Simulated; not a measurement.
# La5N: one candidate of a structure search, part 3 of 3

Aim: relax a trial structure of La5N and see where it ends.

DFT PBE, scalar-relativistic, plane waves, PAW. The steps go on from the part before.

**4. Full relaxation**

The end of the coarse run is made exact in the group found at a tolerance of 0.06 Å and reduced to its primitive cell.

File input.yaml:

```yaml
crystal:
  lattice:
    - [6.204124657, 0.0, 0.0]
    - [-3.1020623285, 5.3729295612, 0.0]
    - [0.0, 0.0, 8.7929965767]
  atoms:
    - { symbol: La, position: [0.5, 0.0, 0.0] }
    - { symbol: La, position: [0.0, 0.5, 0.0] }
    - { symbol: La, position: [0.5, 0.5, 0.0] }
    - { symbol: La, position: [0.0, 0.0, 0.7521901143] }
    - { symbol: La, position: [0.0, 0.0, 0.2478098857] }
    - { symbol: "N", position: [0.0, 0.0, 0.0] }
basis:
  ecutwfc: 420
kpoints:
  mp_grid: { grid: [6, 6, 4] }
hamiltonian:
  xc: pbe
scf:
  occupations: { method: gaussian, width: 0.1 }
output:
  forces: true
  stress: true
  eigenvalues: true
  write_density: true
  write_potential: true
  elf: true
  volumetric_format: npy
relax:
  adjacent_minimum: "off"
  f_tol: 0.01
  max_steps: 80
  cell: { stress_tol: 0.05 }
```

Command:

```bash
> dft run input.yaml --threads 1 --pin off --max-ram 2560MiB --backend cpu --events-out ev --progress --plain --runs-dir out
```

The program printed:

```text
Warning: RAYON_NUM_THREADS=1 ignored (pool sized by the plan → 1); use --threads N
Engine: dft, aarch64-unknown-linux-gnu
Pseudopotentials: kind: paw
Pseudopotential: La, paw, valence charge 11, recommended cutoff 420 eV (normal), La.paw
Pseudopotential: N, paw, valence charge 5, recommended cutoff 420 eV (normal), N.paw
Functional definition: PBE
  parameter kappa = 0.804
  parameter beta = 0.06672455060314922
  exchange = pbe_x(kappa = kappa, mu = beta*pi^2/3)
  correlation = pbe_c(beta = beta)
Crystal: 6 atoms, lattice volume = 293.109 Å³
Basis set: ecut = 420 eV, 5735 PW (Γ), exchange–correlation on 90×90×120 points (8 copies of the dense FFT grid, shifted against one another)
Bands: 36, of which v1, the nominal top of the filled ones, is band 30 counted from 1 (29 counted from 0)
Symmetry: 24 space group operations
Space group: P6/mmm (ITA 191), of the structure as read, at distance tolerance 6.6e-5 Å
k-points: 21 of 144
Non-local potential: La, projectors of the file, l = 0: 3, l = 1: 2, l = 2: 2, l = 3: 3
Non-local potential: N, projectors of the file, l = 0: 2, l = 1: 2, l = 2: 1
PAW form: soft (Blöchl's): semilocal exchange-correlation on the pseudo side does not see the compensation charge
PAW one-centre angular grid: La, 590 points (default); XC on 64 Gauss nodes
PAW one-centre angular grid: N, 110 points (default); XC on 64 Gauss nodes
Initial density: superposition of atomic densities (neutral atoms: chi_scale 0, normalization atom), corrected by the library's trained network
Initial wavefunctions: pseudopotential atomic-orbital guess
Functional: x = pbe(κ = 0.804, μ = 0.2195149727645171), c = pbe(β = 0.06672455060314922)
SCF iter   1: F=—  HF=-31632.324533 eV  |F-HF|=—  |Δ(HF+E_count)|=         —  Δρ=8.79e-3  dr2=6.25e-1  ethr=1.77e-3  ⟨swp⟩=7.7  Hψ=4186  notcnv=0
preconditioner: auto → LDOS  [metal: Δε(μ)=0.005 eV  Ē_g=2.078 eV  σ=0.100 eV  W_gap=0.03  n_scr=40 (ndim 8)  ℏωp=9.2 eV  f_vac=0.171  D(μ)=9.13/eV (n_scr^D=60)  β→1.0]
SCF iter   2: F=—  HF=-31632.396678 eV  |F-HF|=—  |Δ(HF+E_count)|=   7.21e-2  Δρ=1.55e-2  dr2=9.85e-1  ethr=1.04e-3  ⟨swp⟩=4.4  Hψ=1939  notcnv=0
SCF iter   3: F=—  HF=-31632.225178 eV  |F-HF|=—  |Δ(HF+E_count)|=   1.72e-1  Δρ=3.54e-3  dr2=5.04e-2  ethr=1.04e-3  ⟨swp⟩=3.0  Hψ=1320  notcnv=0
SCF iter   4: F=—  HF=-31632.222315 eV  |F-HF|=—  |Δ(HF+E_count)|=   2.86e-3  Δρ=8.53e-4  dr2=5.32e-3  ethr=8.41e-5  ⟨swp⟩=2.3  Hψ=1091  notcnv=0
SCF iter   5: F=—  HF=-31632.222303 eV  |F-HF|=—  |Δ(HF+E_count)|=   1.21e-5  Δρ=3.16e-4  dr2=3.88e-4  ethr=8.87e-6  ⟨swp⟩=2.1  Hψ=1480  notcnv=0
SCF iter   6: F=—  HF=-31632.222378 eV  |F-HF|=—  |Δ(HF+E_count)|=   7.55e-5  Δρ=1.05e-4  dr2=5.35e-5  ethr=6.47e-7  ⟨swp⟩=2.2  Hψ=1313  notcnv=0
SCF iter   7: F=—  HF=-31632.222491 eV  |F-HF|=—  |Δ(HF+E_count)|=   1.13e-4  Δρ=3.06e-5  dr2=4.47e-6  ethr=8.92e-8  ⟨swp⟩=2.0  Hψ=1278  notcnv=0
SCF iter   8: F=—  HF=-31632.222493 eV  |F-HF|=—  |Δ(HF+E_count)|=   1.26e-6  Δρ=9.56e-6  dr2=4.61e-7  ethr=7.46e-9  ⟨swp⟩=3.0  Hψ=1571  notcnv=0
SCF iter   9: F=-31632.222493 eV  HF=-31632.222493 eV  |F-HF|=7.12e-9  |Δ(HF+E_count)|=   2.00e-7  Δρ=2.87e-6  dr2=4.36e-8  ethr=1.67e-10  ⟨swp⟩=18.0  Hψ=7148  notcnv=0
SCF 1 converged in 9 iterations: F = -31632.222493 eV  dr2 = 4.36e-8
relax step   1: F+E_penalty+E_count = -31632.22249277 eV  Δ(F+E_penalty+E_count) = +0.000e0 eV  max|allowed force component| = 6.804e-3 eV/Å  Δτ_max = 0.0000 Å  P = +0.091 GPa  Ω = 293.109 Å³  (9 SCF iters, dr2 threshold 1.00e-7 eV, accepted)
Crystal: 6 atoms, lattice volume = 296.318 Å³
Basis set: ecut = 420 eV, 5783 PW (Γ), exchange–correlation on 90×90×120 points (8 copies of the dense FFT grid, shifted against one another)
Initial density: handed on by an earlier stage of this run
Initial wavefunctions: those handed on with the density
iter 1 solved again at ethr=7.61e-6 eV; its pass at ethr=3.10e-3 eV (dr2=4.56e-3 eV) is discarded
SCF iter   1: F=—  HF=-31632.225823 eV  |F-HF|=—  |Δ(HF+E_count)|=         —  Δρ=1.06e-3  dr2=4.37e-3  ethr=7.61e-6  ⟨swp⟩=2.7  Hψ=4679  notcnv=0
preconditioner: auto → LDOS  [metal: Δε(μ)=0.036 eV  Ē_g=2.212 eV  σ=0.100 eV  W_gap=0.20  n_scr=40 (ndim 8)  ℏωp=9.2 eV  f_vac=0.172  D(μ)=8.68/eV (n_scr^D=54)  β→1.0]
SCF iter   2: F=—  HF=-31632.226037 eV  |F-HF|=—  |Δ(HF+E_count)|=   2.14e-4  Δρ=9.01e-4  dr2=3.41e-3  ethr=7.28e-6  ⟨swp⟩=2.0  Hψ=1390  notcnv=0
SCF iter   3: F=—  HF=-31632.225635 eV  |F-HF|=—  |Δ(HF+E_count)|=   4.02e-4  Δρ=4.96e-4  dr2=1.01e-3  ethr=5.69e-6  ⟨swp⟩=2.0  Hψ=1111  notcnv=0
SCF iter   4: F=—  HF=-31632.225486 eV  |F-HF|=—  |Δ(HF+E_count)|=   1.49e-4  Δρ=1.29e-4  dr2=1.08e-4  ethr=1.69e-6  ⟨swp⟩=2.0  Hψ=840  notcnv=0
SCF iter   5: F=—  HF=-31632.225552 eV  |F-HF|=—  |Δ(HF+E_count)|=   6.55e-5  Δρ=3.18e-5  dr2=7.67e-6  ethr=1.80e-7  ⟨swp⟩=2.0  Hψ=953  notcnv=0
SCF iter   6: F=—  HF=-31632.225552 eV  |F-HF|=—  |Δ(HF+E_count)|=   1.34e-7  Δρ=8.73e-6  dr2=5.53e-7  ethr=1.28e-8  ⟨swp⟩=2.0  Hψ=1020  notcnv=0
SCF iter   7: F=-31632.225552 eV  HF=-31632.225552 eV  |F-HF|=7.21e-9  |Δ(HF+E_count)|=   7.15e-8  Δρ=3.40e-6  dr2=7.01e-8  ethr=2.30e-10  ⟨swp⟩=17.5  Hψ=6897  notcnv=0
SCF 2 converged in 7 iterations: F = -31632.225552 eV  dr2 = 7.01e-8
relax step   2: F+E_penalty+E_count = -31632.22555218 eV  Δ(F+E_penalty+E_count) = -3.059e-3 eV  max|allowed force component| = 2.413e-2 eV/Å  Δτ_max = 0.0227 Å  P = +0.072 GPa  Ω = 296.318 Å³  energy of the carried Pulay correction = -7.089e-4 eV  (7 SCF iters, dr2 threshold 1.38e-7 eV, accepted)
Crystal: 6 atoms, lattice volume = 301.691 Å³
Basis set: ecut = 420 eV, 5941 PW (Γ), exchange–correlation on 90×90×120 points (8 copies of the dense FFT grid, shifted against one another)
iter 1 solved again at ethr=1.72e-5 eV; its pass at ethr=3.10e-3 eV (dr2=1.03e-2 eV) is discarded
SCF iter   1: F=—  HF=-31632.227724 eV  |F-HF|=—  |Δ(HF+E_count)|=         —  Δρ=1.54e-3  dr2=1.02e-2  ethr=1.72e-5  ⟨swp⟩=2.7  Hψ=4890  notcnv=0
preconditioner: auto → LDOS  [metal: Δε(μ)=0.018 eV  Ē_g=2.207 eV  σ=0.100 eV  W_gap=0.10  n_scr=40 (ndim 8)  ℏωp=9.1 eV  f_vac=0.188  D(μ)=8.98/eV (n_scr^D=54)  β→1.0]
SCF iter   2: F=—  HF=-31632.227832 eV  |F-HF|=—  |Δ(HF+E_count)|=   1.07e-4  Δρ=8.32e-4  dr2=3.42e-3  ethr=1.70e-5  ⟨swp⟩=2.4  Hψ=1429  notcnv=0
SCF iter   3: F=—  HF=-31632.227854 eV  |F-HF|=—  |Δ(HF+E_count)|=   2.26e-5  Δρ=8.33e-4  dr2=2.81e-3  ethr=5.70e-6  ⟨swp⟩=2.0  Hψ=1252  notcnv=0
SCF iter   4: F=—  HF=-31632.227371 eV  |F-HF|=—  |Δ(HF+E_count)|=   4.83e-4  Δρ=1.38e-4  dr2=2.00e-4  ethr=4.68e-6  ⟨swp⟩=2.0  Hψ=840  notcnv=0
SCF iter   5: F=—  HF=-31632.227359 eV  |F-HF|=—  |Δ(HF+E_count)|=   1.22e-5  Δρ=4.06e-5  dr2=1.37e-5  ethr=3.34e-7  ⟨swp⟩=2.0  Hψ=1037  notcnv=0
SCF iter   6: F=—  HF=-31632.227420 eV  |F-HF|=—  |Δ(HF+E_count)|=   6.09e-5  Δρ=1.32e-5  dr2=1.09e-6  ethr=2.28e-8  ⟨swp⟩=2.1  Hψ=1215  notcnv=0
SCF iter   7: F=—  HF=-31632.227420 eV  |F-HF|=—  |Δ(HF+E_count)|=   4.27e-7  Δρ=5.95e-6  dr2=1.81e-7  ethr=1.82e-9  ⟨swp⟩=2.2  Hψ=1379  notcnv=0
SCF iter   8: F=-31632.227420 eV  HF=-31632.227420 eV  |F-HF|=7.70e-9  |Δ(HF+E_count)|=   1.18e-7  Δρ=1.91e-6  dr2=3.38e-8  ethr=1.89e-10  ⟨swp⟩=16.9  Hψ=6738  notcnv=0
SCF 3 converged in 8 iterations: F = -31632.227420 eV  dr2 = 3.38e-8
relax step   3: F+E_penalty+E_count = -31632.22742007 eV  Δ(F+E_penalty+E_count) = -1.868e-3 eV  max|allowed force component| = 7.944e-3 eV/Å  Δτ_max = 0.0344 Å  P = -0.012 GPa  Ω = 301.691 Å³  energy of the carried Pulay correction = -1.887e-3 eV  (8 SCF iters, dr2 threshold 1.13e-7 eV, accepted)
Crystal: 6 atoms, lattice volume = 302.575 Å³
Basis set: ecut = 420 eV, 5953 PW (Γ), exchange–correlation on 90×90×120 points (8 copies of the dense FFT grid, shifted against one another)
iter 1 solved again at ethr=5.78e-7 eV; its pass at ethr=3.10e-3 eV (dr2=3.47e-4 eV) is discarded
SCF iter   1: F=—  HF=-31632.227292 eV  |F-HF|=—  |Δ(HF+E_count)|=         —  Δρ=3.89e-4  dr2=3.67e-4  ethr=5.78e-7  ⟨swp⟩=3.2  Hψ=4477  notcnv=0
preconditioner: auto → LDOS  [metal: Δε(μ)=0.019 eV  Ē_g=2.213 eV  σ=0.100 eV  W_gap=0.11  n_scr=42 (ndim 8)  ℏωp=9.1 eV  f_vac=0.186  D(μ)=9.00/eV (n_scr^D=54)  β→1.0]
SCF iter   2: F=—  HF=-31632.227381 eV  |F-HF|=—  |Δ(HF+E_count)|=   8.97e-5  Δρ=3.43e-4  dr2=5.34e-4  ethr=5.78e-7  ⟨swp⟩=2.2  Hψ=1401  notcnv=0
SCF iter   3: F=—  HF=-31632.227293 eV  |F-HF|=—  |Δ(HF+E_count)|=   8.80e-5  Δρ=1.26e-4  dr2=6.67e-5  ethr=5.78e-7  ⟨swp⟩=2.0  Hψ=1152  notcnv=0
SCF iter   4: F=—  HF=-31632.227322 eV  |F-HF|=—  |Δ(HF+E_count)|=   2.85e-5  Δρ=2.14e-5  dr2=5.71e-6  ethr=1.11e-7  ⟨swp⟩=2.0  Hψ=854  notcnv=0
SCF iter   5: F=—  HF=-31632.227353 eV  |F-HF|=—  |Δ(HF+E_count)|=   3.16e-5  Δρ=8.72e-6  dr2=9.56e-7  ethr=9.52e-9  ⟨swp⟩=2.0  Hψ=911  notcnv=0
SCF iter   6: F=—  HF=-31632.227353 eV  |F-HF|=—  |Δ(HF+E_count)|=   3.14e-8  Δρ=3.01e-6  dr2=5.18e-8  ethr=1.59e-9  ⟨swp⟩=2.0  Hψ=1250  notcnv=0
SCF iter   7: F=—  HF=-31632.227353 eV  |F-HF|=—  |Δ(HF+E_count)|=   2.58e-9  Δρ=1.08e-6  dr2=9.33e-9  ethr=8.63e-11  ⟨swp⟩=2.1  Hψ=1406  notcnv=0
SCF iter   8: F=—  HF=-31632.227353 eV  |F-HF|=—  |Δ(HF+E_count)|=   4.05e-9  Δρ=3.43e-7  dr2=7.64e-10  ethr=1.55e-11  ⟨swp⟩=2.1  Hψ=1258  notcnv=0
SCF iter   9: F=-31632.227353 eV  HF=-31632.227353 eV  |F-HF|=3.64e-11  |Δ(HF+E_count)|=  7.71e-10  Δρ=9.23e-8  dr2=3.47e-11  ethr=1.00e-12  ⟨swp⟩=8.8  Hψ=5485  notcnv=0
SCF 4 converged in 9 iterations: F = -31632.227353 eV  dr2 = 3.47e-11
relax step   4: F+E_penalty+E_count = -31632.22735347 eV  Δ(F+E_penalty+E_count) = +6.660e-5 eV  max|allowed force component| = 9.000e-3 eV/Å  Δτ_max = 0.0088 Å  P = +0.010 GPa  Ω = 302.575 Å³  energy of the carried Pulay correction = -2.085e-3 eV  (9 SCF iters, accepted)
Basis set: ecut = 420 eV, 5953 PW (Γ), exchange–correlation on 90×90×128 points (8 copies of the dense FFT grid, shifted against one another)
Initial wavefunctions: pseudopotential atomic-orbital guess (no wavefunctions were taken with the density)
iter 1 solved again at ethr=9.15e-6 eV; its pass at ethr=3.10e-3 eV (dr2=5.49e-3 eV) is discarded
SCF iter   1: F=—  HF=-31632.229963 eV  |F-HF|=—  |Δ(HF+E_count)|=         —  Δρ=7.83e-5  dr2=4.16e-6  ethr=9.15e-6  ⟨swp⟩=4.6  Hψ=5970  notcnv=0
eigensolver tolerance schedule: the retry pair's looser diagonalisation over-reported the residual by 1317.27 of it (diagonalisation noise at an unbounded share of the residual, at the tolerance the schedule requests for it); recorded, not acted on — ethr = c·dr2/N_el stays at c = 1.0e-1
preconditioner: auto → LDOS  [metal: Δε(μ)=0.019 eV  Ē_g=2.212 eV  σ=0.100 eV  W_gap=0.11  n_scr=42 (ndim 8)  ℏωp=9.1 eV  f_vac=0.185  D(μ)=9.01/eV (n_scr^D=54)  β→1.0]
SCF iter   2: F=—  HF=-31632.230124 eV  |F-HF|=—  |Δ(HF+E_count)|=   1.61e-4  Δρ=4.34e-5  dr2=8.71e-6  ethr=6.94e-9  ⟨swp⟩=3.7  Hψ=1748  notcnv=0
SCF iter   3: F=—  HF=-31632.230123 eV  |F-HF|=—  |Δ(HF+E_count)|=   1.05e-6  Δρ=2.22e-5  dr2=2.05e-6  ethr=6.94e-9  ⟨swp⟩=2.3  Hψ=1278  notcnv=0
SCF iter   4: F=—  HF=-31632.230123 eV  |F-HF|=—  |Δ(HF+E_count)|=   3.83e-7  Δρ=2.79e-6  dr2=4.10e-8  ethr=3.41e-9  ⟨swp⟩=2.0  Hψ=840  notcnv=0
SCF iter   5: F=—  HF=-31632.230123 eV  |F-HF|=—  |Δ(HF+E_count)|=   3.97e-9  Δρ=1.13e-6  dr2=1.17e-8  ethr=6.84e-11  ⟨swp⟩=2.1  Hψ=1350  notcnv=0
SCF iter   6: F=—  HF=-31632.230123 eV  |F-HF|=—  |Δ(HF+E_count)|=   1.98e-9  Δρ=3.20e-7  dr2=7.31e-10  ethr=1.94e-11  ⟨swp⟩=2.1  Hψ=1360  notcnv=0
SCF iter   7: F=—  HF=-31632.230123 eV  |F-HF|=—  |Δ(HF+E_count)|=  3.64e-11  Δρ=1.44e-7  dr2=1.33e-10  ethr=1.22e-12  ⟨swp⟩=2.4  Hψ=1324  notcnv=0
SCF iter   8: F=-31632.230123 eV  HF=-31632.230123 eV  |F-HF|=0.00e0  |Δ(HF+E_count)|=  2.91e-11  Δρ=3.75e-8  dr2=5.71e-12  ethr=1.00e-12  ⟨swp⟩=11.8  Hψ=4398  notcnv=0
SCF 5 converged in 8 iterations: F = -31632.230123 eV  dr2 = 5.71e-12
relax step   5: F+E_penalty+E_count = -31632.23012264 eV  Δ(F+E_penalty+E_count) = -2.769e-3 eV  max|allowed force component| = 9.363e-3 eV/Å  Δτ_max = 0.0000 Å  P = +0.023 GPa  Ω = 302.575 Å³  stress off target by 4.98e-2 GPa  SCF on the basis re-selected at this cell (its energy is not comparable with the rows above)  (8 SCF iters)
basis re-selected at this cell: Δ(F+E_penalty+E_count) = -2.769e-3 eV, ΔP = +0.013 GPa vs the last step (what re-selecting the basis moved, of the pressure what is left beyond the Pulay correction that the steps carried, after the strain that the cell walked since its last selection, with what the two solves' SCF thresholds leave and, on support functions, any second-order correction that the steps lacked; it is no measure of the basis error at this ecutwfc). The dense FFT grid was sized anew with the basis: this SCF ran on 45×45×64 points, the steps before it on 45×45×60, so part of this shift can come from that change (see relax.cell in the input reference). This SCF's stress stands 4.98e-2 GPa from its target on what of the cell is left free (relax.cell.stress_tol is 5.00e-2 GPa) and its largest allowed force component is 9.36e-3 eV/Å (relax.f_tol is 1.00e-2 eV/Å): within both
SCF converged after 8 iterations
Free energy (F): -31632.230123 eV
Harris-Foulkes:  -31632.230123 eV  (|F-HF|=0.00e0)
Internal energy: -31632.185077 eV  (E = F + TS)
E sigma→0 (E₀):  -31632.207600 eV
Entropy (-TS):   -0.045045 eV (-7.508 meV/atom)
Fermi energy:    5.944072 eV
--- Per-component energies (eV) ---
  E_band       = -526.879875
  E_kinetic    = 1100.678979
  E_local      = -5539.564063  (includes V_loc(G=0)·N_el)
  E_nonlocal   = 521.695416
  E_hartree    = 2268.624424
  E_xc         = -756.176197
  E_vxc        = -813.662293  (∫ρ·V_xc dr)
  E_paw        = -27207.712739  (= ΣΔE_a)
  E_vpaw       = -333.276855  (= ΣTr[D̂ρ^β])
  E_aug_tail   = 0.000089  (compensation charges beyond the density's cutoff)
  E_ewald      = -2019.730986
  E_smearing   = -0.045045  (= −TS)
  E_closure    = 0.000000  (closes the sum)
  Σ components = -31632.230123   (vs F -31632.230123, Δ=0.00e0)
--- Forces (eV/Å), atoms counted from 1 ---
  atom   1  La     0.00000000    -0.00000000     0.00000000
  atom   2  La     0.00000000     0.00000000     0.00000000
  atom   3  La     0.00000000    -0.00000000     0.00000000
  atom   4  La     0.00000000     0.00000000    -0.00936313
  atom   5  La     0.00000000    -0.00000000     0.00936313
  atom   6  N      0.00000000     0.00000000     0.00000000
  max |Σ_I F_I| component: 2.89e-19 eV/Å
--- Stress (GPa, compression-positive) ---
        0.009834       0.000000       0.000000
        0.000000       0.009834       0.000000
        0.000000       0.000000       0.049823
  P = ⅓ Tr σ = 0.0232 GPa (0.232 kbar)
--- Band table (eV; the first three rows and the last of 21) ---
  k-point 0: bands = ["-27.3821", "-27.3522", "-27.0180", "-26.3410", "-26.3410", "-12.6790", "-12.3153", "-11.6475", "-11.6475", "-11.4302", "-11.0700", "-11.0700", "-10.8771", "-10.8771", "-10.6272", "-10.0237", "-10.0237", "-9.3594", "-8.8430", "-8.8430", "-6.2720", "2.7072", "2.7072", "3.0797", "4.0194", "4.1552", "4.6489", "5.0290", "5.0290", "5.5242", "5.5242", "5.8433", "6.3108", "6.5993", "6.7800", "6.7800"]
  k-point 1: bands = ["-27.3812", "-27.3531", "-27.0179", "-26.3410", "-26.3410", "-12.6790", "-12.3031", "-11.6471", "-11.6471", "-11.4476", "-11.0719", "-11.0719", "-10.8756", "-10.8756", "-10.6289", "-10.0237", "-10.0237", "-9.3594", "-8.8430", "-8.8430", "-6.2533", "2.7127", "2.7127", "2.9455", "4.0885", "4.2009", "4.6467", "5.0328", "5.0328", "5.3646", "5.4975", "5.4975", "6.5326", "6.8081", "6.8081", "6.8614"]
  k-point 2: bands = ["-27.3804", "-27.3540", "-27.0179", "-26.3410", "-26.3410", "-12.6790", "-12.2905", "-11.6467", "-11.6467", "-11.4654", "-11.0738", "-11.0738", "-10.8742", "-10.8742", "-10.6305", "-10.0237", "-10.0237", "-9.3594", "-8.8430", "-8.8430", "-6.2346", "2.7182", "2.7182", "2.8255", "4.1129", "4.3228", "4.6444", "5.0366", "5.0366", "5.0518", "5.4716", "5.4716", "6.5655", "6.8666", "6.8666", "6.8885"]
  k-point 20: bands = ["-27.3677", "-27.3538", "-26.7049", "-26.7049", "-26.3438", "-12.4843", "-11.4223", "-11.4004", "-11.4004", "-11.1509", "-11.1509", "-11.1111", "-11.1111", "-10.7917", "-10.2837", "-10.2837", "-10.0149", "-10.0067", "-10.0067", "-9.4427", "-6.0960", "1.9438", "1.9438", "2.8224", "5.2716", "5.3918", "5.3918", "5.9170", "5.9170", "6.3314", "6.3939", "6.3939", "6.4468", "6.5215", "6.5215", "6.9325"]
--- Relaxed structure (4 steps of the walk, 4 accepted, 1 SCFs on fresh bases) ---
  F+E_penalty+E_count = -31632.23012264 eV   max|allowed force component| = 9.363e-3 eV/Å   (the final SCF, on the basis selected at the relaxed cell)
  cell:  # Å, volume = 302.5746 Å³
    - [6.203626125058221, 2.8780486317603952e-33, 1.4390243158801976e-33]
    - [-3.1018130625291107, 5.372497819881238, 3.219282459583701e-18]
    - [3.399173018725761e-34, 5.268473990604141e-18, 9.078428307243]
  atoms:
    - { symbol: La, position: [0.5, 2.1177990863908978e-36, 0.0] }
    - { symbol: La, position: [-8.693547195243511e-38, 0.5, 4.81482486096809e-35] }
    - { symbol: La, position: [0.5, 0.5, 4.81482486096809e-35] }
    - { symbol: La, position: [1.134527314748785e-19, 2.269054629497572e-19, 0.7596831916461805] }
    - { symbol: La, position: [-1.1345273147487862e-19, -2.2690546294975724e-19, 0.24031680835381958] }
    - { symbol: N, position: [4.01234391771255e-36, 4.346447160774663e-36, 0.0] }
```

Wall time 1.8 min (1 thread of Arm Neoverse V1, shared host); peak memory 0.61 GiB.

Step by step:

| step | energy from step 1 (eV/cell) | largest force component (eV/Å) | pressure (GPa) | volume (Å³) |
| --- | --- | --- | --- | --- |
| 1 | 0.0000 | 0.0068 | 0.09 | 293.11 |
| 2 | -0.0031 | 0.0241 | 0.07 | 296.32 |
| 3 | -0.0049 | 0.0079 | -0.01 | 301.69 |
| 4 | -0.0049 | 0.0090 | 0.01 | 302.57 |
| 5 | -0.0076 | 0.0094 | 0.02 | 302.57 |

Step 1 is the start. Step 5 repeats the geometry before it on a plane-wave basis chosen anew for that cell, so its energy need not be comparable with the rows above.

|  | before | after | change |
| --- | --- | --- | --- |
| a (Å) | 6.204 | 6.204 | 0.0 % |
| b (Å) | 6.204 | 6.204 | 0.0 % |
| c (Å) | 8.793 | 9.078 | +3.2 % |
| volume (Å³/atom) | 48.85 | 50.43 | +3.2 % |
| shortest distance (Å) | 2.179 | 2.182 | +0.1 % |
| space group (0.01 Å) | P6/mmm | P6/mmm | same |

Forces and stress were held to the start's 24 operations: a distortion of lower symmetry was not tested.

Density in a lattice plane of the grid's cell (edges 6.20 and 9.08 Å, at 0.000 of the third edge), which holds La and N.

Ten even steps from ' ' (0.00 e/Å³) to '@' (3.53 e/Å³):
```
%%==..      --======--      ..==
::..        ..::::::..        ..
--::..                      ..::
====--                      --==
--==--..                  ..--==
====::                      ::==
::..                          ..
                                
                                
                                
                                
                                
::..                          ..
====::                      ::==
--==--..                  ..--==
====--                      --==
--::..                      ..::
::..        ..::::::..        ..
%%==..      --======--      ..==
@@##::    ..--==--==--..    ::##
```
Columns run along the first of these edges and rows up along the second, over one cell in 16 and 20 even steps from the bottom left corner. Atoms in the plane (fractional): La at (0.50, 1.00), La at (0.00, 0.76), La at (1.00, 0.24), N at (0.00, 1.00).

ELF in the same plane.

Ten even steps from '0' (0.01) to '9' (0.85):
```
8983049858940389
6531126999621135
8741121222121147
3795121000121597
0497112111211794
7995112222211599
9972002222200279
5420001111100024
0000000000000000
0000000000000000
0000000000000000
5420001111100024
9972002222200279
7995112222211599
0497112111211794
3795121000121597
8741121222121147
6531126999621135
8983049858940389
0694059303950496
```
Columns run along the first of these edges and rows up along the second, over one cell in 16 and 20 even steps from the bottom left corner. Atoms in the plane (fractional): La at (0.50, 1.00), La at (0.00, 0.76), La at (1.00, 0.24), N at (0.00, 1.00).

Both are smooth fields of the valence electrons: close to the nuclei they are not physical.

Maxima of ELF outside the ion cores: 0.85 in the shell around N, 0.6 Å from N; 0.50 between the atoms, 2.4 Å from La.

**5. Summary of results**

The summary covers parts 1 to 3. Changes of volume or cell count from the first structure of part 1.

```
                                                              quantity                                                                       value
                                symmetry at the end (tolerance 0.05 Å)                                                space group P6/mmm (No. 191)
                                                     conventional cell  a = 6.204 Å, b = 6.204 Å, c = 9.078 Å, α = 90.00°, β = 90.00°, γ = 120.00°
                                                                volume                                                               50.43 Å³/atom
energy over the elements (uncorrected; H, N, O, F and Cl as molecules)                                                               +0.38 eV/atom
                                                       gap on the mesh                                                                none (metal)
```

**Reading.** The space group P6/mmm (No. 191) is kept, and the volume per atom grows by 67.9 % from the first guess. The formation energy is positive, so the separate elements lie lower. No finished test with a distortion of lower symmetry is shown, so the end may be a saddle point. Unless an input says otherwise, spin-orbit coupling is left out for La.
